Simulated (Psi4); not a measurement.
# BHOF2 (difluorohydroxyborane) at B3LYP/def2-SVPD

What is the vertical singlet–triplet gap of BHOF2 (difluorohydroxyborane) at B3LYP/def2-SVPD? 

The calculation is run with Psi4 1.11.

1 further run of the same task is left out (it didn't finish).

## 1. The molecule

BHOF2: 5 atoms, total charge 0, spin state singlet. SMILES: `OB(F)F`. The coordinates come from a PBE0-D4/def2-TZVP relaxation.

Bond lengths: O1–B2 1.345 Å, B2–F3 1.317 Å, B2–F4 1.327 Å, O1–H5 0.960 Å. Angles: O1–B2–F3 119.5°, O1–B2–F4 122.2°, F3–B2–F4 118.3°, B2–O1–H5 113.5°.

## 2. Energy and forces at B3LYP/def2-SVPD

File job.json:

```json
{
 "schema_name": "qcschema_input",
 "schema_version": 1,
 "molecule": {
  "schema_name": "qcschema_molecule",
  "schema_version": 2,
  "symbols": ["O", "B", "F", "F", "H"],
  "geometry": [0.07300012, 1.89114342, 0.32939816, 0.19985743, -0.64715561, 0.25928932, 1.38144649, -1.86493292, 2.08002155, -0.83059132, -1.9878596, -1.59366273, -0.82371272, 2.60880471, -1.0750274],
  "molecular_charge": 0,
  "molecular_multiplicity": 1,
  "fix_symmetry": "c1"
 },
 "driver": "gradient",
 "model": {
  "method": "b3lyp",
  "basis": "def2-SVPD"
 },
 "keywords": {
  "reference": "rks",
  "puream": true,
  "e_convergence": 1e-09,
  "d_convergence": 1e-08,
  "scf_type": "pk",
  "dft_radial_points": 99,
  "dft_spherical_points": 590,
  "scf_properties": ["MAYER_INDICES", "LOWDIN_CHARGES", "MULLIKEN_CHARGES"]
 }
}
```

Launch:

```sh
psi4 --qcschema job.json -n 1 --memory 2200MB
```

stdout:

```text
[...]
  Running in c1 symmetry.
[...]
  Nuclear repulsion =  112.725598750141998
[...]
  Multiplicity = 1
[...]
  Nalpha       = 16
  Nbeta        = 16
[...]
    Number of basis functions: 97
[...]
   @RKS iter   1:  -300.11777712554522   -3.09642e-01   8.21997e-03 ADIIS/DIIS
[...]
   @RKS iter  10:  -300.33775344970525   -2.81943e-11   9.35035e-09 DIIS
[...]
    Orbital Energies [Eh]
    ---------------------
    Doubly Occupied:
       1A    -24.723276     2A    -24.717572     3A    -19.191410
       4A     -6.899652     5A     -1.237093     6A     -1.207395
       7A     -1.057896     8A     -0.617507     9A     -0.582319
      10A     -0.551826    11A     -0.515080    12A     -0.478060
      13A     -0.454923    14A     -0.441794    15A     -0.408795
      16A     -0.389750
[...]
  @RKS Final Energy:  -300.33775344970525
   => Energetics <=
    Nuclear Repulsion Energy =            112.7255987501419980
    One-Electron Energy =                -639.4490823906282913
    Two-Electron Energy =                 253.8791122753809759
    DFT Exchange-Correlation Energy =     -27.4933820845999293
    Empirical Dispersion Energy =           0.0000000000000000
    VV10 Nonlocal Energy =                  0.0000000000000000
    Total Energy =                       -300.3377534497052466
[...]
 Multipole Moments:
 ------------------------------------------------------------------------------------
     Multipole            Electronic (a.u.)      Nuclear  (a.u.)        Total (a.u.)
 ------------------------------------------------------------------------------------
 L = 1.  Multiply by 2.5417464519 to convert [e a0] to [Debye]
 Dipole X            :          0.2521139           -0.5864318           -0.3343179
 Dipole Y            :         -2.3183131            2.8269837            0.5086706
 Dipole Z            :          0.1613951           -0.6583888           -0.4969937
 Magnitude           :                                                    0.7858225
[...]
  Mulliken Charges: (a.u.)
   Center  Symbol    Alpha    Beta     Spin     Total
       1     O     4.14045  4.14045  0.00000 -0.28089
       2     B     2.06637  2.06637  0.00000  0.86725
       3     F     4.66932  4.66932  0.00000 -0.33864
       4     F     4.68070  4.68070  0.00000 -0.36140
       5     H     0.44316  0.44316  0.00000  0.11368
   Total alpha = 16.00000, Total beta = 16.00000, Total charge =  0.00000
  Lowdin Charges: (a.u.)
   Center  Symbol    Alpha    Beta     Spin     Total
       1     O     3.96515  3.96515  0.00000  0.06969
[...]
  -Total Gradient:
     Atom            X                  Y                   Z
    ------   -----------------  -----------------  -----------------
       1       -0.000777361666     0.001242873943    -0.001151823404
       2       -0.000436262455    -0.005879547631    -0.001367177198
       3       -0.003579543751     0.004012965654    -0.005480486429
       4        0.003051425798     0.003907632344     0.005478636999
       5        0.001748771909    -0.003307722630     0.002529845973
[...]
```

The result, in JSON:

```text
{
 "driver": "gradient",
 "model": {
  "method": "b3lyp",
  "basis": "def2-SVPD"
 },
 "success": true,
 "return_result": [-0.0007773616658915128, 0.0012428739432147617, -0.0011518234042874054, -0.0004362624546356865, -0.00587954763069283, -0.001367177198445848, -0.0035795437508822636, 0.004012965653847039, -0.005480486428851489, 0.0030514257983295795, 0.00390763234401989, 0.005478636999085823, 0.001748771908748864, -0.0033077226299797202, 0.0025298459733366363],
 "properties": {
  "calcinfo_nbasis": 97,
  "calcinfo_nmo": 97,
  "calcinfo_nalpha": 16,
  "calcinfo_nbeta": 16,
  "calcinfo_natom": 5,
  "nuclear_repulsion_energy": 112.725598750142,
  "return_energy": -300.33775344970525,
  "return_gradient": [-0.0007773616658915128, 0.0012428739432147617, -0.0011518234042874054, -0.0004362624546356865, -0.00587954763069283, -0.001367177198445848, -0.0035795437508822636, 0.004012965653847039, -0.005480486428851489, 0.0030514257983295795, 0.00390763234401989, 0.005478636999085823, 0.001748771908748864, -0.0033077226299797202, 0.0025298459733366363],
  "scf_one_electron_energy": -639.4490823906283,
  "scf_two_electron_energy": 253.87911227538098,
  "scf_xc_energy": -27.49338208459993,
  "scf_dipole_moment": [-0.33431790569379727, 0.5086706432772417, -0.49699366182642457],
  "scf_total_energy": -300.33775344970525,
  "scf_total_gradient": [-0.0007773616658915128, 0.0012428739432147617, -0.0011518234042874054, -0.0004362624546356865, -0.00587954763069283, -0.001367177198445848, -0.0035795437508822636, 0.004012965653847039, -0.005480486428851489, 0.0030514257983295795, 0.00390763234401989, 0.005478636999085823, 0.001748771908748864, -0.0033077226299797202, 0.0025298459733366363],
  "scf_iterations": 10
 }
}
```

Run time: 20 s. Hardware: 1 thread of Intel Xeon Platinum 8259CL at 2.50GHz (Skylake/Cascade Lake), shared host; peak memory 1.1 GiB.

## 3. The triplet at the same level

File bf2ho.xyz:

```xyz
5
BF2HO
O      0.038630     1.000750     0.174310
B      0.105760    -0.342460     0.137210
F      0.731030    -0.986880     1.100700
F     -0.439530    -1.051930    -0.843330
H     -0.435890     1.380520    -0.568880
```

File run.py:

```python
import numpy as np
from ase.calculators.psi4 import Psi4
from ase.io import read

atoms = read('bf2ho.xyz')
calc = Psi4(atoms=atoms, method='b3lyp', basis='def2-SVPD', memory='2200MB', num_threads=1, charge=0, multiplicity=3, label='psi4-calc', reference='uks')
calc.psi4.set_options({'puream': True, 'e_convergence': 1e-09, 'd_convergence': 1e-08, 'scf_type': 'pk', 'dft_radial_points': 99, 'dft_spherical_points': 590, 'maxiter': 100})
atoms.calc = calc

forces = atoms.get_forces()
print(f'energy: {atoms.get_potential_energy():.6f} eV')
print('forces / eV A^-1')
print(np.round(forces, 5))
```

Launch:

```sh
python run.py
```

psi4-calc.dat:

```text
[...]
  Running in c1 symmetry.
[...]
  Nuclear repulsion =  112.725598717264262
[...]
  Multiplicity = 3
[...]
  Nalpha       = 17
  Nbeta        = 15
[...]
    Number of basis functions: 97
[...]
   @UKS iter   1:  -299.75747250187072    5.06628e-02   7.21508e-03 ADIIS/DIIS
[...]
   @UKS iter  20:  -300.00996632249041   -3.46745e-12   8.58210e-09 DIIS
[...]
   @S^2 Observed:                2.003141182E+00
[...]
    Orbital Energies [Eh]
    ---------------------
    Alpha Occupied:
       1A    -24.789663     2A    -24.787797     3A    -19.398303
       4A     -6.992418     5A     -1.305724     6A     -1.272262
       7A     -1.245047     8A     -0.759156     9A     -0.648765
      10A     -0.643895    11A     -0.635604    12A     -0.580048
      13A     -0.555132    14A     -0.529147    15A     -0.518565
      16A     -0.493837    17A     -0.109594
    Alpha Virtual:
      18A     -0.056784    19A     -0.011132    20A      0.043143
      21A      0.043784    22A      0.070688    23A      0.078964
      24A      0.104885    25A      0.121519    26A      0.132647
[...]
  @UKS Final Energy:  -300.00996632249041
   => Energetics <=
    Nuclear Repulsion Energy =            112.7255987172642619
    One-Electron Energy =                -636.2654515148401515
    Two-Electron Energy =                 250.8777863884897670
    DFT Exchange-Correlation Energy =     -27.3478999134042660
    Empirical Dispersion Energy =           0.0000000000000000
    VV10 Nonlocal Energy =                  0.0000000000000000
    Total Energy =                       -300.0099663224904134
[...]
 Multipole Moments:
 ------------------------------------------------------------------------------------
     Multipole            Electronic (a.u.)      Nuclear  (a.u.)        Total (a.u.)
 ------------------------------------------------------------------------------------
 L = 1.  Multiply by 2.5417464519 to convert [e a0] to [Debye]
 Dipole X            :          0.8887270           -0.5864318            0.3022952
 Dipole Y            :         -2.9503971            2.8269837           -0.1234134
 Dipole Z            :          1.1446932           -0.6583888            0.4863045
 Magnitude           :                                                    0.5857519
[...]
  -Total Gradient:
     Atom            X                  Y                   Z
    ------   -----------------  -----------------  -----------------
       1       -0.049194091465    -0.040145714138    -0.085805043858
       2       -0.002391724990     0.112365929303     0.008402841848
       3       -0.001008876919    -0.006629841833    -0.002389608384
       4       -0.003682698469    -0.013149250995    -0.007531763710
       5        0.056284529774    -0.052465722592     0.087332660264
[...]
```

The script printed:

```text
energy: -8163.687005 eV
forces / eV A^-1
[[ 2.52966  2.06438  4.41227]
 [ 0.12299 -5.77809 -0.43209]
 [ 0.05188  0.34092  0.12288]
 [ 0.18937  0.67616  0.3873 ]
 [-2.89427  2.6979  -4.49083]]
```

It took 48 s on 1 thread of Intel Xeon Platinum 8259CL at 2.50GHz (Skylake/Cascade Lake), shared host; peak memory 1.1 GiB.

## 4. Results

Level: B3LYP/def2-SVPD.

```
                                        quantity          value
                           singlet: total energy  -300.33775 Eh
                          singlet: dipole moment         2.00 D
                            singlet: HOMO energy      -10.61 eV
                            singlet: LUMO energy       -0.51 eV
                          singlet: HOMO–LUMO gap       10.09 eV
               singlet: largest force on an atom     0.395 eV/Å
                           triplet: total energy  -300.00997 Eh
                          triplet: dipole moment         1.49 D
     triplet: HOMO energy (highest over α and β)       -2.98 eV
                                   triplet: ⟨S²⟩          2.003
               triplet: largest force on an atom     5.985 eV/Å
vertical energy of the triplet above the singlet       8.920 eV
```

At this shape the triplet lies 8.92 eV (206 kcal/mol) above the singlet. The largest force (singlet) is 0.39 eV/Å: the shape isn't a stationary point for this species at this level.
